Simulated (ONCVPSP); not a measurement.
# S, ONCV: a sweep of the qcut of the d channel

Aim: generate and test one potential in full, then change the qcut of the d channel and see what happens to hardness, ghosts and transferability.

Program: ONCVPSP 4.0.1. Reference atom: LDA (Perdew-Zunger), non-relativistic, spherical and spin-unpolarised. All values are calculated.

## (1) Settings

Typed settings, in words:

```
element                 : sulfur (S, Z = 16)
type                    : optimised norm-conserving Vanderbilt (ONCV)
frozen core             : [He]
valence charge          : 14
reference configuration : 2s2 2p6 3s2 3p4
partial waves           : 2s+3s: rc 1.00 bohr, ncon 4, nbas 7, qcut 14.5 1/bohr, 2 projectors; 2p+3p: rc 0.85 bohr, ncon 4, nbas 7, qcut 20.6 1/bohr, 2 projectors; d scattering state at 0.15 Ha: rc 0.80 bohr, ncon 4, nbas 8, qcut 12.1 1/bohr, 2 projectors, debl 3.8 Ha
local potential         : polynomial inside 0.75 bohr (lpopt 3, dvloc0 4 Ha)
core correction         : Teter function, fcfact 3, rcfact 1.5
```

The outer shells as boxes (Hund's rule for the drawing; the calculation is spin-unpolarised):

```
[He] core
2s [↑↓]
2p [↑↓][↑↓][↑↓]
3s [↑↓]
3p [↑↓][↑ ][↑ ]
```

The nodes and maxima of the atom's own shells, from an earlier all-electron run, set the scale for the radii.

All-electron outer shells of the reference configuration (LDA (Perdew-Zunger), non-relativistic, ld1.x):

```csv
shell,level (eV),outermost node (bohr),outermost maximum (bohr)
1s,-2388.91,–,0.06
2s,-209.52,0.13,0.39
2p,-156.50,–,0.33
3s,-17.17,0.60,1.40
3p,-7.12,0.58,1.59
```

## (2) Generation of the first potential

Input file S.dat:

```
# ATOM AND REFERENCE CONFIGURATION
# atsym  z   nc   nv     iexc    psfile
  S 16.00    1    4        3      upf
#
#   n    l    f
    1    0    2.00
    2    0    2.00
    2    1    6.00
    3    0    2.00
    3    1    4.00
#
# PSEUDOPOTENTIAL AND OPTIMIZATION
# lmax
    2
#
#   l,   rc,      ep,       ncon, nbas, qcut
    0    1.00    0.00    4    7   14.50
    1    0.85    0.00    4    7   20.60
    2    0.80    0.15    4    8   12.10
#
# LOCAL POTENTIAL
# lloc, lpopt,  rc(5),   dvloc0
    4    3    0.75    4.00
#
# VANDERBILT-KLEINMAN-BYLANDER PROJECTORs
# l, nproj, debl
    0    2    3.00
    1    2    1.20
    2    2    3.80
#
# MODEL CORE CHARGE
# icmod, fcfact, rcfact
    3    3.00    1.50
#
# LOG DERIVATIVE ANALYSIS
# epsh1, epsh2, depsh
   -9.00    5.00    0.04
#
# OUTPUT GRID
# rlmax, drl
    6.00    0.01
#
# TEST CONFIGURATIONS
# ncnf
    4
# nvcnf
#   n    l    f
    4
    2    0    2.00
    2    1    6.00
    3    0    2.00
    3    1    3.00
#
    4
    2    0    2.00
    2    1    6.00
    3    0    2.00
    3    1    2.00
#
    4
    2    0    2.00
    2    1    6.00
    3    0    2.00
    3    1    1.00
#
    4
    2    0    2.00
    2    1    6.00
    3    0    2.00
    3    1    0.00
#
```

On the command line:

```
$ oncvpspnr.x < S.dat > S.out
```

What the program wrote to S.out (without the consistency checks and plot data):

```text
ONCVPSP  (Optimized Norm-Conservinng Vanderbilt PSeudopotential)
scalar-relativistic version 4.0.1

#   n    l    f        energy (Ha)
    1    0    2.00    -8.7790539E+01
    2    0    2.00    -7.6998637E+00
    2    1    6.00    -5.7512372E+00
    3    0    2.00    -6.3095141E-01
    3    1    4.00    -2.6181756E-01

Reference configufation results
  iterations    23
  all-electron total energy (Ha)   -3.96709034D+02

Begin loop to  construct optimized pseudo wave functions
and semi-local pseudopoentials for all angular momenta

Calculating optimized projector #   1

 for l=   0

    Fraction of norm inside rc  0.979813
    Optimizing pswf for qcut=  14.50 a_B^-1,  ecut= 105.10 Ha
    Residual kinetic energy error=  2.27D-08 Ha

    Energy error per electron        Cutoff
         Ha          eV             Ha
         0.01000     0.27211       36.43
         0.00100     0.02721       48.15
         0.00010     0.00272       59.15
         0.00001     0.00027       69.21

Calculating optimized projector #   2

 for l=   0

    Fraction of norm inside rc  0.113020
    Optimizing pswf for qcut=  14.50 a_B^-1,  ecut= 105.10 Ha
    Residual kinetic energy error=  6.66D-08 Ha

    Energy error per electron        Cutoff
         Ha          eV             Ha
         0.01000     0.27211       26.86
         0.00100     0.02721       36.43
         0.00010     0.00272       44.60
         0.00001     0.00027       74.19

Calculating optimized projector #   1

 for l=   1

    Fraction of norm inside rc  0.945844
    Optimizing pswf for qcut=  20.59 a_B^-1,  ecut= 211.98 Ha
    Residual kinetic energy error=  2.52D-08 Ha

    Energy error per electron        Cutoff
         Ha          eV             Ha
         0.01000     0.27211      116.20
         0.00100     0.02721      139.38
         0.00010     0.00272      158.83
         0.00001     0.00027      174.75

Calculating optimized projector #   2

 for l=   1

    Fraction of norm inside rc  0.043306
    Optimizing pswf for qcut=  20.59 a_B^-1,  ecut= 211.98 Ha
    Residual kinetic energy error=  1.33D-08 Ha

    Energy error per electron        Cutoff
         Ha          eV             Ha
         0.01000     0.27211       95.38
         0.00100     0.02721      125.77
         0.00010     0.00272      151.01
         0.00001     0.00027      171.65

   Wellstate for l =  2  n =  3
     eigenvalue =   0.1500
     asymptotic potential =   0.6500
     half-point radius =  9.3785

   Wellstate for l =  2  n =  5
     eigenvalue =   3.9500
     asymptotic potential =   4.4500
     half-point radius =  2.7704

Calculating optimized projector #   1

 for l=   2

    Fraction of norm inside rc  0.006185
    Optimizing pswf for qcut=  12.08 a_B^-1,  ecut=  72.97 Ha
    Residual kinetic energy error=  1.67D-05 Ha

    Energy error per electron        Cutoff
         Ha          eV             Ha
         0.01000     0.27211       13.75
         0.00100     0.02721       35.37
         0.00010     0.00272       57.02
         0.00001     0.00027       80.92

Calculating optimized projector #   2

 for l=   2

    Fraction of norm inside rc  0.061869
    Optimizing pswf for qcut=  12.08 a_B^-1,  ecut=  72.97 Ha
    Residual kinetic energy error=  5.08D-04 Ha

    Energy error per electron        Cutoff
         Ha          eV             Ha
         0.01000     0.27211       45.40
         0.00100     0.02721       67.08
         0.00010     0.00272       89.55
         0.00001     0.00027      222.44

Construct Vanderbilt / Kleinmman-Bylander projectors

B matrix Hermiticity error, ll=   0
   1   2    9.1313E-09

  Orthonormal projector coefficients -5.3197E+00  1.0556E+00

B matrix Hermiticity error, ll=   1
   1   2   -1.0100E-09

  Orthonormal projector coefficients -2.9870E+01 -8.5347E+00

B matrix Hermiticity error, ll=   2
   1   2    2.8818E-09

  Orthonormal projector coefficients -1.4543E+01 -4.6224E+00

Model core correction analysis
  based on d2Exc/dn_idn_j

d2excae - all-electron derivatives

   -9.386436D-02   -8.711814D-02   -7.541466D-03   -4.525423D-03
   -8.711890D-02   -9.658999D-02   -7.564080D-03   -5.495970D-03
   -7.541626D-03   -7.564206D-03   -3.320688D-02   -2.764256D-02
   -4.525575D-03   -5.496158D-03   -2.764343D-02   -2.583931D-02

d2excps - pseudofunction derivatives with no core correction

   -9.737659D-02   -9.489293D-02   -8.389662D-03   -5.473095D-03
   -9.489303D-02   -9.907611D-02   -7.925628D-03   -5.560037D-03
   -8.390071D-03   -7.925786D-03   -3.331146D-02   -2.770925D-02
   -5.473346D-03   -5.560258D-03   -2.771013D-02   -2.584557D-02

rms 2nd derivative error    2.988794E-03

rmatch, rhocmatch    0.1622  196.5135

Teter function model core charge with specified parameters

d2excps - pseudofunction derivatives with core correction

   -9.000176D-02   -9.125912D-02   -7.620785D-03   -5.198364D-03
   -9.125858D-02   -9.666753D-02   -7.557005D-03   -5.383015D-03
   -7.620890D-03   -7.557120D-03   -3.323108D-02   -2.768126D-02
   -5.198531D-03   -5.383211D-03   -2.768214D-02   -2.583249D-02

rms 2nd derivative error    1.770557E-03

Pseudoatom total energy -149.777337

Diagnostic tests using Vanderbilt-Kleinman-Bylander pseudopotentials
  1 or more projectors used as specified by nproj input data

   l    rcore       rmatch      e in        delta e   norm test  slope test

   0   1.0054178   1.0359445  -7.6998637   0.0000000   1.0000000   1.0000000
   0   1.0054178   1.0359445  -0.6309514   0.0000000   1.0000000   1.0000000

   1   0.8503606   0.8761794  -5.7512372   0.0000000   1.0000000   1.0000000
   1   0.8503606   0.8761794  -0.2618176   0.0000000   1.0000000   1.0000000

   2   0.8009830   0.8253026   0.1500000  -0.0000002   1.0000000   1.0000000
   2   0.8009830   0.8253026   3.9500000  -0.0000001   1.0000000   1.0000000

 Testing for bound ghosts
   n   l    E NL Schr. Eq   E Basis Diag.   E Cutoff

   1   0       -7.699864       -7.699862    188.54
   2   0       -0.630951       -0.532161    188.54

   2   1       -5.751237       -5.751185    309.28
   3   1       -0.261818        0.126482    309.28

 Testing for highly-localized positive-energy ghosts
       l    <radius>/rc     E Basis Diag.   E Cutoff

Test configuration 0

   n   l     f        eae           eps        diff
   1   0  2.0000  -87.79053880
   2   0  2.0000   -7.69986368   -7.69986368    0.00D+00
   2   1  6.0000   -5.75123724   -5.75123724    0.00D+00
   3   0  2.0000   -0.63095141   -0.63095138    2.84D-08
   3   1  4.0000   -0.26181756   -0.26181756    0.00D+00

    Total energies and differences
      AE_ref= -3.96709034D+02  AE_tst= -3.96709034D+02  dif=  0.00D+00
      PS_ref= -1.49777337D+02  PS_tst= -1.49777337D+02  dif=  1.79D-12
      PSP excitation error= -1.79D-12

Test configuration 1

   n   l     f        eae           eps        diff
   1   0  2.0000  -88.23048846
   2   0  2.0000   -8.13044905   -8.13040654    4.25D-05
   2   1  6.0000   -6.18289914   -6.18187383    1.03D-03
   3   0  2.0000   -1.01089021   -1.01091242   -2.22D-05
   3   1  3.0000   -0.62091481   -0.62088032    3.45D-05

    Total energies and differences
      AE_ref= -3.96709034D+02  AE_tst= -3.96272591D+02  dif=  4.36D-01
      PS_ref= -1.49777337D+02  PS_tst= -1.49340907D+02  dif=  4.36D-01
      PSP excitation error=  1.27D-05

Test configuration 2

   n   l     f        eae           eps        diff
   1   0  2.0000  -88.76250180
   2   0  2.0000   -8.64358401   -8.64362466   -4.07D-05
   2   1  6.0000   -6.69811352   -6.69526908    2.84D-03
   3   0  2.0000   -1.44270317   -1.44274169   -3.85D-05
   3   1  2.0000   -1.03211152   -1.03196051    1.51D-04

    Total energies and differences
      AE_ref= -3.96709034D+02  AE_tst= -3.95449936D+02  dif=  1.26D+00
      PS_ref= -1.49777337D+02  PS_tst= -1.48518335D+02  dif=  1.26D+00
      PSP excitation error=  9.55D-05

Test configuration 3

   n   l     f        eae           eps        diff
   1   0  2.0000  -89.37783137
   2   0  2.0000   -9.22892932   -9.22918219   -2.53D-04
   2   1  6.0000   -7.28670049   -7.28110625    5.59D-03
   3   0  2.0000   -1.91549414   -1.91552093   -2.68D-05
   3   1  1.0000   -1.48543070   -1.48502215    4.09D-04

    Total energies and differences
      AE_ref= -3.96709034D+02  AE_tst= -3.94194350D+02  dif=  2.51D+00
      PS_ref= -1.49777337D+02  PS_tst= -1.47263015D+02  dif=  2.51D+00
      PSP excitation error=  3.62D-04

Test configuration 4

   n   l     f        eae           eps        diff
   1   0  2.0000  -90.07159231
   2   0  2.0000   -9.88028202   -9.88084657   -5.65D-04
   2   1  6.0000   -7.94259865   -7.93317795    9.42D-03
   3   0  2.0000   -2.42090142   -2.42086288    3.85D-05

    Total energies and differences
      AE_ref= -3.96709034D+02  AE_tst= -3.92467658D+02  dif=  4.24D+00
      PS_ref= -1.49777337D+02  PS_tst= -1.45536944D+02  dif=  4.24D+00
      PSP excitation error=  9.83D-04
```

The banner says scalar-relativistic, but this is the non-relativistic program.

It took 3.9 s on 1 thread, shared host.

All-electron and pseudo partial waves u(r) = r·R(r), from the program's wave files:

```tsv
r (bohr)	2s AE	2s PS	2p AE	2p PS
0.050	-0.7018	0.3007	0.2195	0.0843
0.100	-0.3772	0.5857	0.6064	0.3160
0.150	0.1961	0.8405	0.9589	0.6387
0.200	0.7235	1.0541	1.2156	0.9797
0.250	1.1128	1.2187	1.3705	1.2711
0.300	1.3548	1.3303	1.4383	1.4660
0.350	1.4741	1.3901	1.4406	1.5500
0.400	1.4990	1.4016	1.3958	1.5331
0.450	1.4592	1.3721	1.3206	1.4453
0.500	1.3767	1.3093	1.2268	1.3182
0.550	1.2696	1.2227	1.1237	1.1794
0.600	1.1505	1.1207	1.0178	1.0458
0.650	1.0284	1.0110	0.9135	0.9248
0.700	0.9091	0.8999	0.8138	0.8171
0.750	0.7965	0.7921	0.7204	0.7210
0.800	0.6926	0.6908	0.6343	0.6344
0.850	0.5986	0.5980	0.5561	0.5561
0.900	0.5146	0.5145	0.4857	0.4857
0.950	0.4405	0.4404	0.4228	0.4228
1.000	0.3755	0.3755	0.3670	0.3670
1.050	0.3191	0.3191	0.3178	0.3178
1.100	0.2703	0.2703	0.2745	0.2745
1.150	0.2285	0.2285	0.2367	0.2367
1.200	0.1927	0.1927	0.2038	0.2038
1.250	0.1621	0.1621	0.1751	0.1751
1.300	0.1361	0.1361	0.1503	0.1503
```

Densities times 4π (e/bohr³); a dash where the program caps the true core:

```tsv
r (bohr)	pseudo valence	true core	model core
0.050	98.28	–	515.5
0.150	183.7	288.7	169
0.250	213.8	13.95	12.98
0.350	155.1	0.7162	0.01824
0.450	82.17	0.03836	0.003055
0.550	37.62	0.00214	0.0004496
0.650	17.14	0.0001211	5.551e-05
0.750	8.505	7.067e-06	0
0.850	4.89	4.074e-07	0
0.950	3.387	0	0
1.050	2.733	0	0
1.150	2.387	0	0
1.250	2.134	0	0
```

## (3) Transferability, from the output's test configurations

Energies count from the reference configuration 2s2 2p6 3s2 3p4; the error is all-electron less pseudo.

```csv
valence configuration,charge,ΔE all-electron (eV),error AE − PS (meV)
2s2 2p6 3s2 3p3,+1,11.876,+0.3
2s2 2p6 3s2 3p2,+2,34.262,+2.6
2s2 2p6 3s2 3p1,+3,68.428,+9.9
2s2 2p6 3s2 3p0,+4,115.414,+27
```

## (4) Scattering by logarithmic derivatives

Taken from the files of the generation run. The phase is arctan(r·R′/R) of the radial function R, unwrapped, with energies in Ha. A pole is an energy at which the radial function vanishes at the test radius. The pseudo phase is shifted by a multiple of π to meet the all-electron one at the reference energy. Levels narrower than the energy grid can be missing from the poles. The last column is the largest difference on the grid between −0.5 and +0.5 Ha.

| channel | radius (bohr) | reference (Ha) | poles AE | poles PS | window around the reference with phases within 0.05 rad (Ha) | largest difference near zero (rad) |
| --- | --- | --- | --- | --- | --- | --- |
| s | 1.02 | -0.63 | -7.27 | -7.27 | the whole range | 0.000 |
| p | 0.86 | -0.26 | -4.79 | -4.79 | the whole range | 0.000 |
| d | 0.81 | 0.15 | none | none | the whole range | 0.000 |

Phases (rad) along the scan:

```tsv
E (Ha)	p AE	p PS	d AE	d PS
-8.96	0.917	0.917	1.185	1.185
-8.24	0.743	0.743	1.165	1.165
-7.52	0.379	0.379	1.143	1.143
-6.80	-0.379	-0.379	1.117	1.117
-6.08	-1.092	-1.092	1.087	1.087
-5.36	-1.428	-1.428	1.051	1.051
-4.64	-1.600	-1.600	1.008	1.008
-3.92	-1.711	-1.711	0.957	0.957
-3.20	-1.796	-1.796	0.893	0.893
-2.48	-1.873	-1.873	0.812	0.812
-1.76	-1.950	-1.950	0.709	0.709
-1.04	-2.035	-2.035	0.575	0.575
-0.32	-2.136	-2.136	0.401	0.401
0.40	-2.265	-2.265	0.182	0.182
1.12	-2.437	-2.437	-0.076	-0.076
1.84	-2.670	-2.669	-0.345	-0.345
2.56	-2.972	-2.971	-0.590	-0.590
3.28	-3.314	-3.312	-0.793	-0.793
4.00	-3.630	-3.627	-0.952	-0.952
4.72	-3.879	-3.876	-1.074	-1.074
```

## (5) Convergence and ghost test

Read off the output, the cutoffs (Ha) at which the residual kinetic energy of the hardest occupied pseudo-wave falls to 1 and 0.1 mHa per electron: 139 Ha and 159 Ha.

The program's own ghost test: no bound ghost flagged; no localised positive-energy state flagged.

Cutoff (Ha) at which the first wave of each channel reaches a given error (Ha per electron):

```tsv
error	s	p	d
1.0e-02	36.4	116.2	13.7
3.2e-03	42.4	128.3	23.9
1.0e-03	48.1	139.4	35.4
3.2e-04	53.8	149.6	46.5
1.0e-04	59.1	158.8	57.0
3.2e-05	64.3	167.6	66.8
1.0e-05	69.2	174.8	80.9
```

(Part 1 of 2 ends here.)
